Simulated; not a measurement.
# SiSbO4: one candidate structure, part 2 of 2

Aim: relax SiSbO4 from this start, HoCdCu4 type (F-43m, No. 216), and see where it ends.

DFT PBE, scalar-relativistic, plane waves, PAW.

## 3. Full relaxation

input.yaml reads:

```yaml
crystal:
  lattice:
    - [0.0, 3.2413023424, 3.2413023424]
    - [3.2413023424, 0.0, 3.2413023424]
    - [3.2413023424, 3.2413023424, 0.0]
  atoms:
    - { symbol: Si, position: [0.25, 0.25, 0.25] }
    - { symbol: Sb, position: [0.0, 0.0, 0.0] }
    - { symbol: O, position: [0.62577, 0.12269, 0.62577] }
    - { symbol: O, position: [0.62577, 0.62577, 0.12269] }
    - { symbol: O, position: [0.62577, 0.62577, 0.62577] }
    - { symbol: O, position: [0.12269, 0.62577, 0.62577] }
basis:
  ecutwfc: 420
kpoints:
  mp_grid: { grid: [10, 10, 10] }
hamiltonian:
  xc: pbe
scf:
  occupations: { method: gaussian, width: 0.1 }
output:
  forces: true
  stress: true
  eigenvalues: true
relax:
  adjacent_minimum: "off"
  f_tol: 0.01
  max_steps: 80
  cell: { stress_tol: 0.05 }
```

Command:

```
dft run input.yaml --threads 1 --pin off --max-ram 2560MiB --backend cpu --events-out ev --progress --plain --runs-dir out
```

What it wrote:

```text
Warning: RAYON_NUM_THREADS=1 ignored (pool sized by the plan → 1); use --threads N
Engine: dft, aarch64-unknown-linux-gnu
Pseudopotentials: kind: paw
Pseudopotential: Si, paw, valence charge 4, recommended cutoff 420 eV (normal), Si.paw
Pseudopotential: Sb, paw, valence charge 15, recommended cutoff 420 eV (normal), Sb.paw
Pseudopotential: O, paw, valence charge 6, recommended cutoff 420 eV (normal), O.paw
Functional definition: PBE
  parameter kappa = 0.804
  parameter beta = 0.06672455060314922
  exchange = pbe_x(kappa = kappa, mu = beta*pi^2/3)
  correlation = pbe_c(beta = beta)
Crystal: 6 atoms, lattice volume = 68.107 Å³
Basis set: ecut = 420 eV, 1363 PW (Γ), exchange–correlation on 64×64×64 points (8 copies of the dense FFT grid, shifted against one another)
Bands: 28, of which v1, the nominal top of the filled ones, is band 22 counted from 1 (21 counted from 0)
Symmetry: 24 space group operations
Space group: F-43m (ITA 216), of the structure as read, at distance tolerance 4.1e-5 Å
k-points: 47 of 1000 (time reversal used)
Non-local potential: Si, projectors of the file, l = 0: 2, l = 1: 2, l = 2: 2
Non-local potential: Sb, projectors of the file, l = 0: 2, l = 1: 2, l = 2: 2, l = 3: 2
Non-local potential: O, projectors of the file, l = 0: 2, l = 1: 2, l = 2: 1
PAW form: soft (Blöchl's): semilocal exchange-correlation on the pseudo side does not see the compensation charge
PAW one-centre angular grid: Si, 110 points (default); XC on 64 Gauss nodes
PAW one-centre angular grid: Sb, 590 points (default); XC on 64 Gauss nodes
PAW one-centre angular grid: O, 110 points (default); XC on 64 Gauss nodes
Initial density: superposition of atomic densities (neutral atoms: chi_scale 0, normalization atom), corrected by the library's trained network
Initial wavefunctions: pseudopotential atomic-orbital guess
Functional: x = pbe(κ = 0.804, μ = 0.2195149727645171), c = pbe(β = 0.06672455060314922)
SCF iter   1: F=—  HF=-9374.009269 eV  |F-HF|=—  |Δ(HF+E_count)|=         —  Δρ=1.73e-2  dr2=1.97e-1  ethr=1.77e-3  ⟨swp⟩=6.5  Hψ=6024  notcnv=0
preconditioner: auto → Kerker (q_TF=auto, 2.527 Å⁻¹)  [metal: Δε(μ)=0.006 eV  Ē_g=9.388 eV  σ=0.100 eV  W_gap=0.03  n_scr=14 (ndim 8)  ℏωp=25.8 eV  f_vac=0.000  D(μ)=5.80/eV (n_scr^D=64)]
SCF iter   2: F=—  HF=-9373.982760 eV  |F-HF|=—  |Δ(HF+E_count)|=   2.65e-2  Δρ=8.72e-3  dr2=5.37e-2  ethr=4.59e-4  ⟨swp⟩=1.0  Hψ=1693  notcnv=0
SCF iter   3: F=—  HF=-9373.973072 eV  |F-HF|=—  |Δ(HF+E_count)|=   9.69e-3  Δρ=1.03e-3  dr2=1.47e-3  ethr=1.25e-4  ⟨swp⟩=1.2  Hψ=1313  notcnv=0
SCF iter   4: F=—  HF=-9373.972893 eV  |F-HF|=—  |Δ(HF+E_count)|=   1.79e-4  Δρ=2.13e-4  dr2=4.05e-5  ethr=3.42e-6  ⟨swp⟩=2.5  Hψ=1837  notcnv=0
SCF iter   5: F=—  HF=-9373.972894 eV  |F-HF|=—  |Δ(HF+E_count)|=   3.11e-7  Δρ=6.80e-5  dr2=1.46e-6  ethr=9.42e-8  ⟨swp⟩=2.1  Hψ=2245  notcnv=0
SCF iter   6: F=—  HF=-9373.972894 eV  |F-HF|=—  |Δ(HF+E_count)|=   2.00e-7  Δρ=1.67e-5  dr2=1.44e-7  ethr=2.33e-10  ⟨swp⟩=8.0  Hψ=6524  notcnv=0
SCF iter   7: F=-9373.972894 eV  HF=-9373.972894 eV  |F-HF|=1.15e-9  |Δ(HF+E_count)|=   6.36e-9  Δρ=2.86e-6  dr2=4.02e-9  ethr=2.33e-10  ⟨swp⟩=4.2  Hψ=4346  notcnv=0
SCF 1 converged in 7 iterations: F = -9373.972894 eV  dr2 = 4.02e-9
relax step   1: F+E_penalty+E_count = -9373.97289383 eV  Δ(F+E_penalty+E_count) = +0.000e0 eV  max|allowed force component| = 9.527e-2 eV/Å  Δτ_max = 0.0000 Å  P = +0.617 GPa  Ω = 68.107 Å³  (7 SCF iters, dr2 threshold 1.00e-7 eV, accepted)
Crystal: 6 atoms, lattice volume = 68.511 Å³
Initial density: handed on by an earlier stage of this run
Initial wavefunctions: those handed on with the density
iter 1 solved again at ethr=1.84e-6 eV; its pass at ethr=3.10e-3 eV (dr2=7.91e-4 eV) is discarded
SCF iter   1: F=—  HF=-9373.975877 eV  |F-HF|=—  |Δ(HF+E_count)|=         —  Δρ=1.95e-3  dr2=7.85e-4  ethr=1.84e-6  ⟨swp⟩=2.5  Hψ=6427  notcnv=0
preconditioner: auto → Kerker (q_TF=auto, 2.525 Å⁻¹)  [metal: Δε(μ)=0.007 eV  Ē_g=9.285 eV  σ=0.100 eV  W_gap=0.04  n_scr=14 (ndim 8)  ℏωp=25.8 eV  f_vac=0.000  D(μ)=5.67/eV (n_scr^D=58)]
SCF iter   2: F=—  HF=-9373.975830 eV  |F-HF|=—  |Δ(HF+E_count)|=   4.68e-5  Δρ=1.02e-3  dr2=2.84e-4  ethr=1.82e-6  ⟨swp⟩=1.0  Hψ=1316  notcnv=0
SCF iter   3: F=—  HF=-9373.975790 eV  |F-HF|=—  |Δ(HF+E_count)|=   3.97e-5  Δρ=1.11e-4  dr2=1.33e-5  ethr=6.61e-7  ⟨swp⟩=2.8  Hψ=1974  notcnv=0
iter 4 did not close the SCF: its close was put off for the readings that it lacked (scf_convergence_deferred on its scf_iter line)
SCF iter   4: F=-9373.975787 eV  HF=-9373.975788 eV  |F-HF|=2.97e-8  |Δ(HF+E_count)|=   2.79e-6  Δρ=3.38e-5  dr2=5.33e-7  ethr=3.10e-8  ⟨swp⟩=2.1  Hψ=1779  notcnv=0
iter 5 did not close the SCF: its close was put off for the readings that it lacked (scf_convergence_deferred on its scf_iter line)
SCF iter   5: F=-9373.975788 eV  HF=-9373.975788 eV  |F-HF|=9.23e-9  |Δ(HF+E_count)|=   8.81e-8  Δρ=5.37e-6  dr2=2.49e-8  ethr=1.24e-9  ⟨swp⟩=2.3  Hψ=1918  notcnv=0
SCF iter   6: F=-9373.975788 eV  HF=-9373.975788 eV  |F-HF|=1.64e-9  |Δ(HF+E_count)|=   1.12e-9  Δρ=1.67e-6  dr2=3.32e-9  ethr=5.79e-11  ⟨swp⟩=1.2  Hψ=3879  notcnv=0
SCF 2 converged in 6 iterations: F = -9373.975788 eV  dr2 = 3.32e-9
relax step   2: F+E_penalty+E_count = -9373.97578759 eV  Δ(F+E_penalty+E_count) = -2.894e-3 eV  max|allowed force component| = 4.977e-2 eV/Å  Δτ_max = 0.0085 Å  P = -0.193 GPa  Ω = 68.511 Å³  energy of the carried Pulay correction = -1.898e-3 eV  (6 SCF iters, dr2 threshold 6.00e-7 eV, accepted)
Crystal: 6 atoms, lattice volume = 68.388 Å³
iter 1 solved again at ethr=1.82e-6 eV; its pass at ethr=3.10e-3 eV (dr2=7.82e-4 eV) is discarded
SCF iter   1: F=—  HF=-9373.978178 eV  |F-HF|=—  |Δ(HF+E_count)|=         —  Δρ=2.19e-3  dr2=7.88e-4  ethr=1.82e-6  ⟨swp⟩=1.0  Hψ=5348  notcnv=0
preconditioner: auto → Kerker (q_TF=auto, 2.525 Å⁻¹)  [metal: Δε(μ)=0.007 eV  Ē_g=9.294 eV  σ=0.100 eV  W_gap=0.04  n_scr=14 (ndim 8)  ℏωp=25.8 eV  f_vac=0.000  D(μ)=5.61/eV (n_scr^D=58)]
SCF iter   2: F=—  HF=-9373.978152 eV  |F-HF|=—  |Δ(HF+E_count)|=   2.54e-5  Δρ=1.14e-3  dr2=2.87e-4  ethr=1.82e-6  ⟨swp⟩=1.0  Hψ=1316  notcnv=0
SCF iter   3: F=—  HF=-9373.978108 eV  |F-HF|=—  |Δ(HF+E_count)|=   4.46e-5  Δρ=1.07e-4  dr2=1.58e-5  ethr=6.67e-7  ⟨swp⟩=2.6  Hψ=1848  notcnv=0
SCF iter   4: F=—  HF=-9373.978109 eV  |F-HF|=—  |Δ(HF+E_count)|=   1.24e-6  Δρ=3.95e-5  dr2=6.72e-7  ethr=3.67e-8  ⟨swp⟩=2.0  Hψ=1790  notcnv=0
iter 5 did not close the SCF: its close was put off for the readings that it lacked (scf_convergence_deferred on its scf_iter line)
SCF iter   5: F=-9373.978109 eV  HF=-9373.978109 eV  |F-HF|=9.32e-9  |Δ(HF+E_count)|=   1.14e-7  Δρ=5.72e-6  dr2=2.45e-8  ethr=1.56e-9  ⟨swp⟩=2.5  Hψ=2123  notcnv=0
SCF iter   6: F=-9373.978109 eV  HF=-9373.978109 eV  |F-HF|=8.79e-10  |Δ(HF+E_count)|=  7.82e-10  Δρ=1.90e-6  dr2=2.95e-9  ethr=5.70e-11  ⟨swp⟩=2.0  Hψ=4242  notcnv=0
SCF 3 converged in 6 iterations: F = -9373.978109 eV  dr2 = 2.95e-9
relax step   3: F+E_penalty+E_count = -9373.97810907 eV  Δ(F+E_penalty+E_count) = -2.321e-3 eV  max|allowed force component| = 5.033e-4 eV/Å  Δτ_max = 0.0098 Å  P = +0.025 GPa  Ω = 68.388 Å³  energy of the carried Pulay correction = -1.323e-3 eV  (6 SCF iters, dr2 threshold 1.55e-7 eV, accepted)
Initial wavefunctions: pseudopotential atomic-orbital guess (no wavefunctions were taken with the density)
iter 1 solved again at ethr=1.59e-7 eV; its pass at ethr=3.10e-3 eV (dr2=6.85e-5 eV) is discarded
SCF iter   1: F=—  HF=-9373.979478 eV  |F-HF|=—  |Δ(HF+E_count)|=         —  Δρ=4.02e-5  dr2=1.85e-7  ethr=1.59e-7  ⟨swp⟩=3.1  Hψ=9544  notcnv=0
preconditioner: auto → Kerker (q_TF=auto, 2.525 Å⁻¹)  [metal: Δε(μ)=0.008 eV  Ē_g=9.296 eV  σ=0.100 eV  W_gap=0.05  n_scr=14 (ndim 8)  ℏωp=25.8 eV  f_vac=0.000  D(μ)=5.61/eV (n_scr^D=58)]
SCF iter   2: F=—  HF=-9373.979484 eV  |F-HF|=—  |Δ(HF+E_count)|=   6.66e-6  Δρ=1.94e-5  dr2=3.34e-8  ethr=4.29e-10  ⟨swp⟩=2.0  Hψ=2337  notcnv=0
SCF iter   3: F=—  HF=-9373.979484 eV  |F-HF|=—  |Δ(HF+E_count)|=   6.14e-8  Δρ=2.88e-6  dr2=1.43e-9  ethr=7.77e-11  ⟨swp⟩=2.0  Hψ=2100  notcnv=0
iter 4 did not close the SCF: its close was put off for the readings that it lacked (scf_convergence_deferred on its scf_iter line)
SCF iter   4: F=-9373.979484 eV  HF=-9373.979484 eV  |F-HF|=2.73e-11  |Δ(HF+E_count)|=   1.53e-9  Δρ=3.34e-7  dr2=5.71e-11  ethr=3.33e-12  ⟨swp⟩=2.0  Hψ=2173  notcnv=0
iter 5 did not close the SCF: its close was put off for the readings that it lacked (scf_convergence_deferred on its scf_iter line)
SCF iter   5: F=-9373.979484 eV  HF=-9373.979484 eV  |F-HF|=1.09e-11  |Δ(HF+E_count)|=  9.09e-12  Δρ=1.27e-7  dr2=1.99e-11  ethr=1.00e-12  ⟨swp⟩=1.0  Hψ=1316  notcnv=0
iter 6 did not close the SCF: its close was put off for the readings that it lacked (scf_convergence_deferred on its scf_iter line)
SCF iter   6: F=-9373.979484 eV  HF=-9373.979484 eV  |F-HF|=7.28e-12  |Δ(HF+E_count)|=    0.00e0  Δρ=3.37e-8  dr2=1.23e-12  ethr=1.00e-12  ⟨swp⟩=1.0  Hψ=1316  notcnv=0
iter 7 did not close the SCF: its close was put off for the readings that it lacked (scf_convergence_deferred on its scf_iter line)
SCF iter   7: F=-9373.979484 eV  HF=-9373.979484 eV  |F-HF|=1.82e-12  |Δ(HF+E_count)|=  5.46e-12  Δρ=8.21e-9  dr2=4.87e-14  ethr=1.00e-12  ⟨swp⟩=1.0  Hψ=1316  notcnv=0
SCF iter   8: F=-9373.979484 eV  HF=-9373.979484 eV  |F-HF|=0.00e0  |Δ(HF+E_count)|=  1.82e-12  Δρ=2.05e-9  dr2=3.97e-15  ethr=1.00e-12  ⟨swp⟩=1.0  Hψ=2820  notcnv=0
SCF 4 converged in 8 iterations: F = -9373.979484 eV  dr2 = 3.97e-15
relax step   4: F+E_penalty+E_count = -9373.97948441 eV  Δ(F+E_penalty+E_count) = -1.375e-3 eV  max|allowed force component| = 4.938e-4 eV/Å  Δτ_max = 0.0000 Å  P = +0.064 GPa  Ω = 68.388 Å³  stress off target by 6.40e-2 GPa  SCF on the basis re-selected at this cell (its energy is not comparable with the rows above)  (8 SCF iters)
basis re-selected at this cell: Δ(F+E_penalty+E_count) = -1.375e-3 eV, ΔP = +0.039 GPa vs the last step (what re-selecting the basis moved, of the pressure what is left beyond the Pulay correction that the steps carried, after the strain that the cell walked since its last selection, with what the two solves' SCF thresholds leave and, on support functions, any second-order correction that the steps lacked; it is no measure of the basis error at this ecutwfc). This SCF's stress stands 6.40e-2 GPa from its target on what of the cell is left free (relax.cell.stress_tol is 5.00e-2 GPa) and its largest allowed force component is 4.94e-4 eV/Å (relax.f_tol is 1.00e-2 eV/Å): not within both, so this SCF does not close the relaxation
Crystal: 6 atoms, lattice volume = 68.422 Å³
iter 1 solved again at ethr=6.87e-9 eV; its pass at ethr=3.10e-3 eV (dr2=2.95e-6 eV) is discarded
SCF iter   1: F=—  HF=-9373.979323 eV  |F-HF|=—  |Δ(HF+E_count)|=         —  Δρ=5.60e-5  dr2=2.65e-6  ethr=6.87e-9  ⟨swp⟩=2.0  Hψ=6251  notcnv=0
preconditioner: auto → Kerker (q_TF=auto, 2.525 Å⁻¹)  [metal: Δε(μ)=0.008 eV  Ē_g=9.293 eV  σ=0.100 eV  W_gap=0.04  n_scr=14 (ndim 8)  ℏωp=25.8 eV  f_vac=0.000  D(μ)=5.61/eV (n_scr^D=58)]
SCF iter   2: F=—  HF=-9373.979331 eV  |F-HF|=—  |Δ(HF+E_count)|=   7.94e-6  Δρ=2.59e-5  dr2=8.34e-7  ethr=6.17e-9  ⟨swp⟩=1.0  Hψ=1316  notcnv=0
SCF iter   3: F=—  HF=-9373.979331 eV  |F-HF|=—  |Δ(HF+E_count)|=   1.87e-7  Δρ=6.94e-6  dr2=3.77e-8  ethr=1.94e-9  ⟨swp⟩=1.0  Hψ=1316  notcnv=0
iter 4 did not close the SCF: its close was put off for the readings that it lacked (scf_convergence_deferred on its scf_iter line)
SCF iter   4: F=-9373.979331 eV  HF=-9373.979331 eV  |F-HF|=1.53e-10  |Δ(HF+E_count)|=   4.30e-9  Δρ=1.13e-6  dr2=3.92e-10  ethr=8.76e-11  ⟨swp⟩=2.7  Hψ=2343  notcnv=0
iter 5 did not close the SCF: its close was put off for the readings that it lacked (scf_convergence_deferred on its scf_iter line)
SCF iter   5: F=-9373.979331 eV  HF=-9373.979331 eV  |F-HF|=3.64e-12  |Δ(HF+E_count)|=  2.33e-10  Δρ=3.07e-7  dr2=4.76e-11  ethr=1.00e-12  ⟨swp⟩=2.0  Hψ=2192  notcnv=0
SCF iter   6: F=-9373.979331 eV  HF=-9373.979331 eV  |F-HF|=3.64e-12  |Δ(HF+E_count)|=  1.64e-11  Δρ=6.39e-8  dr2=3.50e-12  ethr=1.00e-12  ⟨swp⟩=1.1  Hψ=2829  notcnv=0
SCF 5 converged in 6 iterations: F = -9373.979331 eV  dr2 = 3.50e-12
relax step   5: F+E_penalty+E_count = -9373.97933065 eV  Δ(F+E_penalty+E_count) = +1.538e-4 eV  max|allowed force component| = 5.054e-5 eV/Å  Δτ_max = 0.0001 Å  P = +0.002 GPa  Ω = 68.422 Å³  energy of the carried Pulay correction = -1.609e-4 eV  (6 SCF iters, dr2 threshold 1.03e-8 eV, accepted)
iter 1 solved again at ethr=1.54e-7 eV; its pass at ethr=3.10e-3 eV (dr2=6.62e-5 eV) is discarded
SCF iter   1: F=—  HF=-9373.979439 eV  |F-HF|=—  |Δ(HF+E_count)|=         —  Δρ=3.70e-6  dr2=1.51e-9  ethr=1.54e-7  ⟨swp⟩=3.1  Hψ=9539  notcnv=0
eigensolver tolerance schedule: the retry pair's looser diagonalisation over-reported the residual by 43753.68 of it (diagonalisation noise at an unbounded share of the residual, at the tolerance the schedule requests for it); recorded, not acted on — ethr = c·dr2/N_el stays at c = 1.0e-1
preconditioner: auto → Kerker (q_TF=auto, 2.525 Å⁻¹)  [metal: Δε(μ)=0.007 eV  Ē_g=9.292 eV  σ=0.100 eV  W_gap=0.04  n_scr=14 (ndim 8)  ℏωp=25.8 eV  f_vac=0.000  D(μ)=5.61/eV (n_scr^D=58)]
SCF iter   2: F=—  HF=-9373.979446 eV  |F-HF|=—  |Δ(HF+E_count)|=   7.03e-6  Δρ=1.69e-6  dr2=2.94e-10  ethr=3.52e-12  ⟨swp⟩=3.6  Hψ=3480  notcnv=0
iter 3 did not close the SCF: its close was put off for the readings that it lacked (scf_convergence_deferred on its scf_iter line)
SCF iter   3: F=-9373.979446 eV  HF=-9373.979446 eV  |F-HF|=8.73e-11  |Δ(HF+E_count)|=  3.82e-10  Δρ=6.24e-7  dr2=4.11e-11  ethr=1.00e-12  ⟨swp⟩=2.4  Hψ=2293  notcnv=0
iter 4 did not close the SCF: its close was put off for the readings that it lacked (scf_convergence_deferred on its scf_iter line)
SCF iter   4: F=-9373.979446 eV  HF=-9373.979446 eV  |F-HF|=1.82e-12  |Δ(HF+E_count)|=  9.09e-11  Δρ=1.11e-7  dr2=2.73e-12  ethr=1.00e-12  ⟨swp⟩=1.0  Hψ=1316  notcnv=0
iter 5 did not close the SCF: its close was put off for the readings that it lacked (scf_convergence_deferred on its scf_iter line)
SCF iter   5: F=-9373.979446 eV  HF=-9373.979446 eV  |F-HF|=5.46e-12  |Δ(HF+E_count)|=    0.00e0  Δρ=1.06e-8  dr2=1.11e-13  ethr=1.00e-12  ⟨swp⟩=1.0  Hψ=1316  notcnv=0
iter 6 did not close the SCF: its close was put off for the readings that it lacked (scf_convergence_deferred on its scf_iter line)
SCF iter   6: F=-9373.979446 eV  HF=-9373.979446 eV  |F-HF|=0.00e0  |Δ(HF+E_count)|=  5.46e-12  Δρ=2.93e-9  dr2=1.05e-14  ethr=1.00e-12  ⟨swp⟩=1.0  Hψ=1316  notcnv=0
SCF iter   7: F=-9373.979446 eV  HF=-9373.979446 eV  |F-HF|=1.82e-12  |Δ(HF+E_count)|=  1.82e-12  Δρ=1.21e-9  dr2=6.19e-16  ethr=1.00e-12  ⟨swp⟩=1.2  Hψ=2830  notcnv=0
SCF 6 converged in 7 iterations: F = -9373.979446 eV  dr2 = 6.19e-16
relax step   6: F+E_penalty+E_count = -9373.97944610 eV  Δ(F+E_penalty+E_count) = -1.155e-4 eV  max|allowed force component| = 5.117e-5 eV/Å  Δτ_max = 0.0000 Å  P = +0.004 GPa  Ω = 68.422 Å³  stress off target by 3.77e-3 GPa  SCF on the basis re-selected at this cell (its energy is not comparable with the rows above)  (7 SCF iters)
basis re-selected at this cell: Δ(F+E_penalty+E_count) = -1.155e-4 eV, ΔP = +0.002 GPa vs the last step (what re-selecting the basis moved, of the pressure what is left beyond the Pulay correction that the steps carried, after the strain that the cell walked since its last selection, with what the two solves' SCF thresholds leave and, on support functions, any second-order correction that the steps lacked; it is no measure of the basis error at this ecutwfc). This SCF's stress stands 3.77e-3 GPa from its target on what of the cell is left free (relax.cell.stress_tol is 5.00e-2 GPa) and its largest allowed force component is 5.12e-5 eV/Å (relax.f_tol is 1.00e-2 eV/Å): within both
SCF converged after 7 iterations
Free energy (F): -9373.979446 eV
Harris-Foulkes:  -9373.979446 eV  (|F-HF|=1.82e-12)
Internal energy: -9373.951382 eV  (E = F + TS)
E sigma→0 (E₀):  -9373.965414 eV
Entropy (-TS):   -0.028064 eV (-4.677 meV/atom)
Fermi energy:    9.681136 eV
--- Per-component energies (eV) ---
  E_band       = -117.989183
  E_kinetic    = 922.691958
  E_local      = -2510.827339  (includes V_loc(G=0)·N_el)
  E_nonlocal   = 580.993078
  E_hartree    = 1013.577651
  E_xc         = -482.488897
  E_vxc        = -511.010294  (∫ρ·V_xc dr)
  E_paw        = -5710.364881  (= ΣΔE_a)
  E_vpaw       = -627.000836  (= ΣTr[D̂ρ^β])
  E_aug_tail   = 0.008950  (compensation charges beyond the density's cutoff)
  E_ewald      = -3187.541901
  E_smearing   = -0.028064  (= −TS)
  E_closure    = 0.000000  (closes the sum)
  Σ components = -9373.979446   (vs F -9373.979446, Δ=0.00e0)
--- Forces (eV/Å), atoms counted from 1 ---
  atom   1  Si    -0.00000000     0.00000000     0.00000000
  atom   2  Sb     0.00000000    -0.00000000     0.00000000
  atom   3  O      0.00005117    -0.00005117     0.00005117
  atom   4  O      0.00005117     0.00005117    -0.00005117
  atom   5  O     -0.00005117    -0.00005117    -0.00005117
  atom   6  O     -0.00005117     0.00005117     0.00005117
  max |Σ_I F_I| component: 4.86e-17 eV/Å
--- Stress (GPa, compression-positive) ---
        0.003765       0.000000       0.000000
        0.000000       0.003765       0.000000
        0.000000       0.000000       0.003765
  P = ⅓ Tr σ = 0.0038 GPa (0.038 kbar)
--- Band table (eV; the first three rows and the last of 47) ---
  k-point 0: bands = ["-20.2515", "-20.2515", "-20.2515", "-20.2292", "-20.2292", "-10.1764", "-6.7886", "-6.7886", "-6.7886", "0.1471", "3.0861", "3.9754", "3.9754", "3.9754", "5.6954", "5.6954", "6.8279", "8.2095", "8.2095", "8.2095", "9.3982", "9.3982", "9.3982", "10.2192", "10.2192", "10.2192", "15.5814", "15.5814"]
  k-point 1: bands = ["-20.2515", "-20.2513", "-20.2513", "-20.2293", "-20.2293", "-10.1205", "-6.8781", "-6.7929", "-6.7929", "0.0475", "3.1934", "4.0208", "4.0208", "4.1285", "5.5564", "5.5564", "6.2377", "8.4838", "8.4838", "9.0606", "9.3041", "9.3041", "9.4014", "10.0965", "10.2053", "10.2053", "15.2480", "15.5314"]
  k-point 2: bands = ["-20.2515", "-20.2508", "-20.2508", "-20.2294", "-20.2294", "-9.9589", "-7.1268", "-6.8038", "-6.8038", "-0.1708", "3.4804", "4.0855", "4.0855", "4.2205", "5.3908", "5.3908", "5.9302", "8.7841", "8.7841", "9.3131", "9.3131", "9.4099", "9.5011", "10.2045", "10.2045", "10.6090", "14.5132", "15.4007"]
  k-point 46: bands = ["-20.2516", "-20.2495", "-20.2474", "-20.2316", "-20.2287", "-8.5979", "-8.5442", "-6.9895", "-6.9729", "-0.3733", "1.0602", "4.4654", "4.6244", "6.3794", "6.3970", "6.8074", "6.8099", "7.8893", "8.0848", "8.3376", "8.3462", "9.7866", "9.7900", "10.3198", "10.4571", "13.2471", "13.5918", "15.2007"]
--- Relaxed structure (4 steps of the walk, 4 accepted, 2 SCFs on fresh bases) ---
  F+E_penalty+E_count = -9373.97944610 eV   max|allowed force component| = 5.117e-5 eV/Å   (the final SCF, on the basis selected at the relaxed cell)
  cell:  # Å, volume = 68.4225 Å³
    - [-1.6050421903621107e-33, 3.2463070689323503, 3.2463070689323503]
    - [3.2463070689323503, -1.6559959106910666e-33, 3.2463070689323503]
    - [3.2463070689323503, 3.2463070689323503, -7.33733572736965e-33]
  atoms:
    - { symbol: Si, position: [0.25, 0.25, 0.25] }
    - { symbol: Sb, position: [-3.371090958299773e-19, -6.567965329607161e-20, 2.4616803742003016e-19] }
    - { symbol: O, position: [0.6241525399808613, 0.12754238005741625, 0.6241525399808612] }
    - { symbol: O, position: [0.6241525399808613, 0.6241525399808613, 0.12754238005741625] }
    - { symbol: O, position: [0.6241525399808613, 0.6241525399808613, 0.6241525399808613] }
    - { symbol: O, position: [0.12754238005741625, 0.6241525399808613, 0.6241525399808612] }
```

Run time: 66 s. Hardware: 1 thread of Arm Neoverse V1, shared host; peak memory 0.36 GiB.

Step by step:

| step | energy from step 1 (eV/cell) | largest force component (eV/Å) | pressure (GPa) | volume (Å³) |
| --- | --- | --- | --- | --- |
| 1 | 0.0000 | 0.0953 | 0.62 | 68.11 |
| 2 | -0.0029 | 0.0498 | -0.19 | 68.51 |
| 3 | -0.0052 | 0.0005 | 0.03 | 68.39 |
| 4 | -0.0066 | 0.0005 | 0.06 | 68.39 |
| 5 | -0.0064 | 0.0001 | 0.00 | 68.42 |
| 6 | -0.0066 | 0.0001 | 0.00 | 68.42 |

Step 1 is the start. Steps 4, 6 each repeat the geometry before them on a plane-wave basis chosen anew, so the energy can jump there without any move.

Lengths and angles in the start's conventional setting:

|  | before | after | change |
| --- | --- | --- | --- |
| a (Å) | 6.483 | 6.493 | +0.2 % |
| b (Å) | 6.483 | 6.493 | +0.2 % |
| c (Å) | 6.483 | 6.493 | +0.2 % |
| volume (Å³/atom) | 11.35 | 11.40 | +0.5 % |
| shortest distance (Å) | 2.278 | 2.280 | +0.1 % |
| space group (0.01 Å) | F-43m | F-43m | same |

The run keeps the 24 symmetry operations of the start, so it could not have lowered the symmetry.

## 4. Results

What follows sums up all 2 parts. Changes of volume or cell count from the first structure of part 1.

Formation energies count from the elements, computed with the same settings in runs not shown here.

```
                          quantity                                                                      value
               cell (conventional)  a = 6.493 Å, b = 6.493 Å, c = 6.493 Å, α = 90.00°, β = 90.00°, γ = 90.00°
                       space group                                                            F-43m (No. 216)
                            volume                                                              11.40 Å³/atom
                   gap on the mesh                                                               none (metal)
formation energy from the elements                                                             +1.034 eV/atom
```

The space group stayed F-43m, and from the first guess the volume went from 11.35 to 11.40 Å³/atom. The formation energy of +1.03 eV/atom is positive, so the elements lie lower than this structure; another structure of the compound can lie lower. The runs treat Sb without spin-orbit coupling. Spin polarisation is off in the runs that give these values; a magnetic solution could lie lower.
